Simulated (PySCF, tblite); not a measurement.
# C6H9BrOSi: geometry, infrared bands and NMR shifts

Aim: predict the infrared bands and NMR shifts of C6H9BrOSi (`O=C1[C@@H]([SiH3])C[C@@H]1/C=C/Br`).

Programs: tblite 0.8.0 and PySCF 2.14.0, with density-fitted response routines of our own. Each step states its level of theory. These are calculated values for one molecule in the gas phase, unless marked as measured. Atoms count from 0, in the outputs and in this text.

**1. Starting geometry**

18 atoms, charge 0, multiplicity 1; geometry from: force field or distance geometry start.

Bonds of the start (Å): O0–C1 1.23, C1–C2 1.49, C2–Si3 1.87, C2–C4 1.49, C4–C5 1.52, C5–C6 1.50, C6–C7 1.33, C7–Br8 1.92, C5–C1 1.49, C2–H9 1.12, Si3–H10 1.48, Si3–H11 1.48, Si3–H12 1.47, C4–H13 1.11, C4–H14 1.11, C5–H15 1.10, C6–H16 1.09, C7–H17 1.08.

**2. Relaxing the molecule with GFN2-xTB**

Job settings and geometry (Å):

```
{"job": {"kind": "relax", "xc": "GFN2-xTB", "basis": "xTB"}, "charge": 0, "multiplicity": 1}
O     -0.317600     0.814100    -2.059700
C     -0.201000     0.252700    -0.977000
C     -0.840600     0.267600     0.369700
Si    -2.706500     0.224100     0.192000
C     -0.188100    -1.005800     0.767400
C      0.717000    -0.787300    -0.431800
C      2.065400    -0.259200    -0.047200
C      2.420800     1.013600    -0.161800
Br     4.207600     1.446400     0.399400
H     -0.477700     1.124700     0.991500
H     -3.174100    -1.146400    -0.104600
H     -3.241200     0.640700     1.506700
H     -3.071900     1.161200    -0.875400
H     -0.844000    -1.893500     0.676700
H      0.346200    -0.904100     1.734300
H      0.795500    -1.706300    -1.039100
H      2.768700    -0.981600     0.358000
H      1.732700     1.745300    -0.560000
```

Started as:

```sh
$ OMP_NUM_THREADS=1 python probes_run.py task.json out
```

The driver reads the jobs from task.json and runs them one after another.

Standard output:

```text
step      E/eV     max force
  0    -741.34560    2.938
  1    -741.54445    3.010
  2    -741.64255    1.334
  3    -741.72442    0.725
  4    -741.77481    0.390
  5    -741.79352    0.387
  6    -741.81737    0.337
  7    -741.83064    0.226
  8    -741.83939    0.206
  9    -741.84657    0.187
 10    -741.85343    0.195
 11    -741.85811    0.195
 12    -741.86153    0.155
 13    -741.86426    0.161
 14    -741.86679    0.124
 15    -741.86933    0.163
 16    -741.87156    0.146
 17    -741.87303    0.095
 18    -741.87389    0.066
 19    -741.87452    0.066
 20    -741.87516    0.079
 21    -741.87587    0.058
 22    -741.87652    0.057
 23    -741.87703    0.051
 24    -741.87748    0.081
 25    -741.87805    0.091
 26    -741.87885    0.089
 27    -741.87991    0.117
 28    -741.88109    0.105
 29    -741.88219    0.081
 30    -741.88310    0.072
 31    -741.88386    0.060
 32    -741.88452    0.070
 33    -741.88512    0.078
 34    -741.88574    0.066
 35    -741.88647    0.076
 36    -741.88737    0.079
 37    -741.88839    0.076
 38    -741.88945    0.074
 39    -741.89051    0.085
 40    -741.89163    0.107
 41    -741.89302    0.115
 42    -741.89498    0.135
 43    -741.89786    0.183
 44    -741.90184    0.208
 45    -741.90697    0.188
 46    -741.91249    0.146
 47    -741.91703    0.152
 48    -741.92035    0.134
 49    -741.92253    0.151
 50    -741.92217    0.342
 51    -741.92607    0.113
 52    -741.92755    0.098
 53    -741.92951    0.107
 54    -741.93101    0.135
 55    -741.93336    0.119
 56    -741.93612    0.100
 57    -741.93866    0.099
 58    -741.94033    0.117
 59    -741.94177    0.122
 60    -741.94401    0.112
 61    -741.94699    0.086
 62    -741.94880    0.083
 63    -741.95067    0.103
 64    -741.95258    0.098
 65    -741.95432    0.158
 66    -741.95681    0.126
 67    -741.95886    0.123
 68    -741.96142    0.070
 69    -741.96219    0.138
 70    -741.96336    0.106
 71    -741.96445    0.064
 72    -741.96504    0.072
 73    -741.96581    0.116
 74    -741.96633    0.088
 75    -741.96671    0.052
 76    -741.96693    0.029
 77    -741.96710    0.033
 78    -741.96729    0.037
 79    -741.96752    0.037
 80    -741.96773    0.029
 81    -741.96791    0.028
 82    -741.96807    0.029
 83    -741.96825    0.028
 84    -741.96849    0.043
 85    -741.96875    0.054
 86    -741.96897    0.049
 87    -741.96911    0.036
 88    -741.96923    0.026
 89    -741.96937    0.045
 90    -741.96954    0.064
 91    -741.96972    0.062
 92    -741.96989    0.039
 93    -741.97005    0.027
 94    -741.97025    0.030
 95    -741.97047    0.041
 96    -741.97065    0.035
 97    -741.97076    0.020
 98    -741.97082    0.019
 99    -741.97089    0.020
100    -741.97098    0.020
101    -741.97107    0.021
102    -741.97114    0.018
103    -741.97120    0.018
104    -741.97126    0.022
105    -741.97133    0.020
106    -741.97140    0.023
107    -741.97147    0.018
108    -741.97152    0.013
109    -741.97155    0.013
110    -741.97158    0.013
111    -741.97161    0.019
112    -741.97167    0.022
113    -741.97175    0.025
114    -741.97183    0.021
115    -741.97190    0.018
116    -741.97195    0.021
117    -741.97202    0.024
118    -741.97213    0.030
119    -741.97231    0.042
120    -741.97254    0.047
121    -741.97279    0.038
122    -741.97301    0.028
123    -741.97317    0.035
124    -741.97331    0.046
125    -741.97345    0.024
126    -741.97361    0.022
127    -741.97368    0.017
128    -741.97374    0.015
129    -741.97378    0.016
130    -741.97383    0.016
131    -741.97389    0.016
132    -741.97396    0.023
133    -741.97402    0.021
134    -741.97408    0.019
135    -741.97413    0.019
136    -741.97420    0.016
137    -741.97426    0.017
138    -741.97432    0.016
139    -741.97438    0.018
140    -741.97443    0.018
141    -741.97447    0.016
142    -741.97450    0.013
143    -741.97453    0.012
144    -741.97455    0.013
145    -741.97457    0.012
146    -741.97459    0.007
```

Relaxation path: (not every step is listed)

```csv
step,energy from step 0 (eV),largest force (eV/Å)
0,0.0000,2.9385
1,-0.1988,3.0099
2,-0.2970,1.3339
3,-0.3788,0.7248
4,-0.4292,0.3904
5,-0.4479,0.3868
6,-0.4718,0.3371
7,-0.4850,0.2263
8,-0.4938,0.2056
21,-0.5303,0.0585
34,-0.5401,0.0659
47,-0.5714,0.1517
60,-0.5984,0.1125
73,-0.6202,0.1164
86,-0.6234,0.0490
99,-0.6253,0.0199
112,-0.6261,0.0218
125,-0.6278,0.0242
138,-0.6287,0.0164
141,-0.6289,0.0162
142,-0.6289,0.0127
143,-0.6289,0.0116
144,-0.6290,0.0131
145,-0.6290,0.0115
146,-0.6290,0.0070
```

Close pairs (by a distance rule), those that changed most:

```csv
bond,before (Å),after (Å),change (Å)
C2–C4,1.485,1.541,+0.056
C2–Si3,1.875,1.913,+0.038
C1–C5,1.490,1.525,+0.034
C7–Br8,1.922,1.891,-0.031
C2–H9,1.119,1.089,-0.030
C4–C5,1.518,1.545,+0.027
O0–C1,1.225,1.199,-0.026
C4–H14,1.109,1.089,-0.021
```

The end geometry stands in the next job.

**3. Infrared spectrum with GFN2-xTB**

Job settings and geometry (Å):

```
{"job": {"kind": "ir", "xc": "GFN2-xTB", "basis": "xTB"}, "charge": 0, "multiplicity": 1}
O     -0.056957     1.611348    -1.328253
C     -0.175522     0.737556    -0.515578
C     -1.136579     0.458851     0.591337
Si    -2.835412    -0.111254    -0.079329
C     -0.208018    -0.667295     1.084485
C      0.644425    -0.506851    -0.194099
C      2.117138    -0.337907    -0.016016
C      2.818048     0.590543    -0.642180
Br     4.681239     0.790008    -0.387249
H     -1.285966     1.293564     1.275253
H     -2.607924    -1.250598    -0.971225
H     -3.619899    -0.536138     1.080561
H     -3.456480     1.003197    -0.784097
H     -0.670287    -1.642977     1.221225
H      0.342175    -0.405016     1.986590
H      0.451523    -1.299994    -0.923339
H      2.591152    -1.024038     0.674301
H      2.398585     1.303319    -1.333322
```

Standard output:

```text
mode    cm-1     km/mol
  1      31.6      0.72
  2      53.6      0.71
  3      81.7      0.56
  4      99.7      0.19
  5     113.8      3.91
  6     137.8      2.39
  7     209.3      1.10
  8     242.8      3.23
  9     330.6      1.12
 10     384.6      3.89
 11     468.7     17.33
 12     523.5     31.51
 13     531.5     36.87
 14     639.1     17.50
 15     661.4     14.57
 16     698.8     12.37
 17     721.6      4.30
 18     754.1    158.42
 19     761.6     41.58
 20     771.9    332.55
 21     787.4    331.94
 22     831.4      8.18
 23     943.7     16.75
 24     973.8     73.37
 25     982.9     16.19
 26    1035.2      2.40
 27    1072.5     68.55
 28    1085.4    146.39
 29    1099.2     29.67
 30    1114.8     11.00
 31    1156.1     32.47
 32    1201.7     17.18
 33    1204.5      1.62
 34    1222.9      0.24
 35    1264.9     14.39
 36    1273.6     14.86
 37    1482.0      0.92
 38    1664.3     18.13
 39    1830.2    384.06
 40    2265.0    271.01
 41    2276.7    259.74
 42    2328.5    264.15
 43    2920.1     10.46
 44    2974.4     26.78
 45    3003.2     32.27
 46    3013.4     24.70
 47    3055.1     25.69
 48    3099.1     11.71
```

Which atoms move in the most intense modes:

```csv
cm⁻¹,km/mol,atoms
754,158.4,"H12 41 %, H11 31 %"
772,332.6,"H10 47 %, H12 33 %, H11 11 %"
787,331.9,"H10 48 %, H11 39 %"
1085,146.4,"C1 40 %, C2 22 %, H14 13 %, H9 12 %"
1830,384.1,"C1 65 %, O0 34 %"
2265,271.0,H10 96 %
2277,259.7,H11 96 %
2328,264.1,H12 96 %
```

**4. Nuclear shieldings: PBE0/pcSseg-1**

The job, as its differences from that of step 3:

```diff
@@ -1,2 +1,2 @@
-{"job": {"kind": "ir", "xc": "GFN2-xTB", "basis": "xTB"}, "charge": 0, "multiplicity": 1}
+{"job": {"kind": "nmr", "xc": "PBE0", "basis": "pcSseg-1"}, "charge": 0, "multiplicity": 1}
 O     -0.056957     1.611348    -1.328253
```

With the program's defaults for keys left out, this is: GIAO PBE0/pcSseg-1 NMR shielding, non-relativistic, gas phase.

Standard output:

```text
coarse grid: 72256 points
cycle   1  E = -3171.6422266974  dE =  1.018e-01  |g| = 1.018e+00  |ddm| = 4.127e+00
cycle   2  E = -3171.2981289977  dE =  3.441e-01  |g| = 1.582e+00  |ddm| = 2.220e+00
cycle   3  E = -3171.7405639905  dE = -4.424e-01  |g| = 3.899e-01  |ddm| = 1.864e+00
cycle   4  E = -3171.7663905093  dE = -2.583e-02  |g| = 1.075e-01  |ddm| = 3.470e-01
cycle   5  E = -3171.7687040595  dE = -2.314e-03  |g| = 3.816e-02  |ddm| = 1.354e-01
cycle   6  E = -3171.7690383220  dE = -3.343e-04  |g| = 1.400e-02  |ddm| = 4.235e-02
cycle   7  E = -3171.7690846952  dE = -4.637e-05  |g| = 2.519e-03  |ddm| = 1.364e-02
cycle   8  E = -3171.7690861566  dE = -1.461e-06  |g| = 6.056e-04  |ddm| = 3.084e-03
final grid: 151808 points
cycle   9  E = -3171.7690419000  dE =  4.483e-08  |g| = 9.854e-04  |ddm| = 2.853e-03
cycle  10  E = -3171.7690414057  dE =  4.943e-07  |g| = 1.881e-03  |ddm| = 2.303e-03
cycle  11  E = -3171.7690420963  dE = -6.906e-07  |g| = 1.963e-04  |ddm| = 1.528e-03
cycle  12  E = -3171.7690421054  dE = -9.084e-09  |g| = 3.044e-05  |ddm| = 2.127e-04
cycle  13  E = -3171.7690421055  dE = -1.687e-10  |g| = 4.797e-06  |ddm| = 3.307e-05
converged SCF energy = -3171.7690421055

GIAO shielding tensors (ppm)
atom      isotropic    diamagn.    paramagn.     s11        s22        s33       span
  0 O     -299.944     401.421    -701.365   -800.843   -397.591    298.601   1099.445
  1 C      -27.743     250.784    -278.528   -117.668    -59.807     94.245    211.913
  2 C      145.293     260.661    -115.368    115.738    142.275    177.867     62.129
  3 Si     413.673     879.557    -465.884    377.781    406.105    457.132     79.350
  4 C      165.224     251.351     -86.126    145.099    166.364    184.210     39.111
  5 C      127.624     256.045    -128.421     93.557    133.631    155.685     62.128
  6 C       47.202     252.601    -205.399    -63.845     73.663    131.787    195.632
  7 C       55.649     249.847    -194.198    -39.824     73.341    133.430    173.254
  8 Br    2099.524    3120.227   -1020.702   1564.468   1855.796   2878.309   1313.841
  9 H       28.704      32.101      -3.397     24.957     27.563     33.592      8.635
 10 H       27.945      29.008      -1.063     24.474     27.350     32.011      7.537
 11 H       27.719      28.324      -0.604     24.423     25.654     33.081      8.658
 12 H       27.626      28.321      -0.695     23.768     25.811     33.300      9.532
 13 H       29.732      32.036      -2.304     26.079     28.816     34.302      8.224
 14 H       29.775      32.113      -2.338     26.582     28.139     34.604      8.021
 15 H       27.529      32.216      -4.687     23.401     28.874     30.311      6.911
 16 H       25.536      29.950      -4.415     21.730     23.766     31.111      9.381
 17 H       24.664      29.811      -5.147     17.770     24.888     31.334     13.564
```

Run time: 99 s. Hardware: 1 thread of Arm Neoverse N1, shared host; peak memory 1.1 GiB.

The references, computed at this level on geometries of the same kind, shield at (ppm): 1H TMS 31.72, 13C TMS 186.9, 29Si TMS 349.2, 17O H2O 336.1, 79Br HBr 2622. Their shielding less the atom's gives the shift. The references are single molecules in the gas phase, so shifts against H2O, NH3, PH3, H3PO4 or CFCl3 are not on the usual liquid scales and can be off by tens of ppm. Atoms listed in one row are averaged.

```csv
atoms,environment,σ (ppm),δ (ppm),δ scaled to CDCl3
C1,ketone carbonyl carbon,-27.7,214.7,207.6
C6,alkene CH,47.2,139.7,134.5
C7,alkene CH,55.6,131.3,111.4
C5,sp3 CH α to a carbonyl,127.6,59.3,56.0
C2,"sp3 CH bonded to Si, α to a carbonyl",145.3,41.6,38.7
C4,sp3 CH2 in a ring,165.2,21.7,19.3
H17,hydrogen on an alkene CH,24.66,7.05,6.75
H16,hydrogen on an alkene CH,25.54,6.18,5.93
H15,hydrogen on an sp3 CH α to a carbonyl,27.53,4.19,4.05
"H10, H11, H12",hydrogen on a silicon bonded to C,27.76,3.95,–
H9,"hydrogen on an sp3 CH bonded to Si, α to a carbonyl",28.70,3.01,2.95
H13,hydrogen on an sp3 CH2 in a ring,29.73,1.98,1.98
H14,hydrogen on an sp3 CH2 in a ring,29.77,1.94,1.94
O0,ketone oxygen,-299.9,636.0,–
Si3,"silicon bonded to C, 3 H",413.7,-64.5,–
Br8,bromine bonded to C,2100,523,–
```

The scaled column applies a straight-line fit of computed shieldings to shifts measured in CDCl3, with any fitted terms for Cl, Br or S neighbours (root-mean-square error 0.16 ppm for H, 1.9 ppm for C).

Charges from the same density, by scheme (e):

```csv
atoms,Mulliken,IAO,Hirshfeld,ESP fit
O0,-0.35,-0.40,-0.23,-0.51
C1,0.32,0.39,0.16,0.57
C2,-0.56,-0.44,-0.12,-0.31
Si3,0.54,0.62,0.33,0.34
C4,-0.08,-0.26,-0.07,-0.17
C5,-0.30,-0.18,-0.03,-0.04
C6,-0.05,-0.15,-0.05,0.02
C7,-0.11,-0.22,-0.05,-0.42
Br8,-0.11,0.01,-0.03,-0.03
```

Mayer bond orders: O0–C1 2.01, C1–C2 0.98, C2–Si3 0.82, C2–C4 1.00, C4–C5 0.99, C5–C6 1.01, C6–C7 1.84, C7–Br8 1.04, C5–C1 0.93.

Ring of atoms C1, C2, C4, C5: NICS(0) 4.6, NICS(1) -1.5, NICS(1)zz 0.4 ppm (means of both faces).

**5. Outcome**

| quantity | value |
| --- | --- |
| strongest single infrared mode (GFN2-xTB) | 1830 cm⁻¹, 384 km/mol |
| zero-point energy (GFN2-xTB) | 79.2 kcal/mol |
| 13C shifts against TMS (PBE0/pcSseg-1) | 214.7, 139.7, 131.3, 59.3, 41.6, 21.7 ppm |
| 1H shifts against TMS (PBE0/pcSseg-1, means over atoms taken as alike) | 7.05, 6.18, 4.19, 3.95, 3.01, 1.98, 1.94 ppm |
| 17O shifts against H2O (PBE0/pcSseg-1) | 636.0 ppm |
| 29Si shifts against TMS (PBE0/pcSseg-1) | -64.5 ppm |
| 79Br shifts against HBr (PBE0/pcSseg-1) | 523 ppm |

In words: The optimisation took 146 steps and gained 0.629 eV; among the close pairs (by a distance rule), C2–C4 changed most, from 1.485 to 1.541 Å. No mode is imaginary among the 48: a minimum at this level. The strongest single mode, at 1830 cm⁻¹, moves mainly C1 and O0. GFN2-xTB is a fitted tight-binding method: band positions and strengths are rough. Its intensities can rank the bands wrongly. C7 stands next to heavy halogen, whose spin-orbit shielding this run leaves out, so the computed shift lies too far downfield, most of all for carbon beside Br or I. The most deshielded carbon is C1 (ketone carbonyl carbon), at 214.7 ppm: the double bond to the heteroatom, with no lone-pair donor beside it, deshields it most. At PBE0/pcSseg-1: The widest tensor belongs to Br8: span 1314 ppm, with a paramagnetic part of -1021 ppm. Spin-orbit coupling is left out, which matters for shieldings and couplings at and beside the heavy atoms.
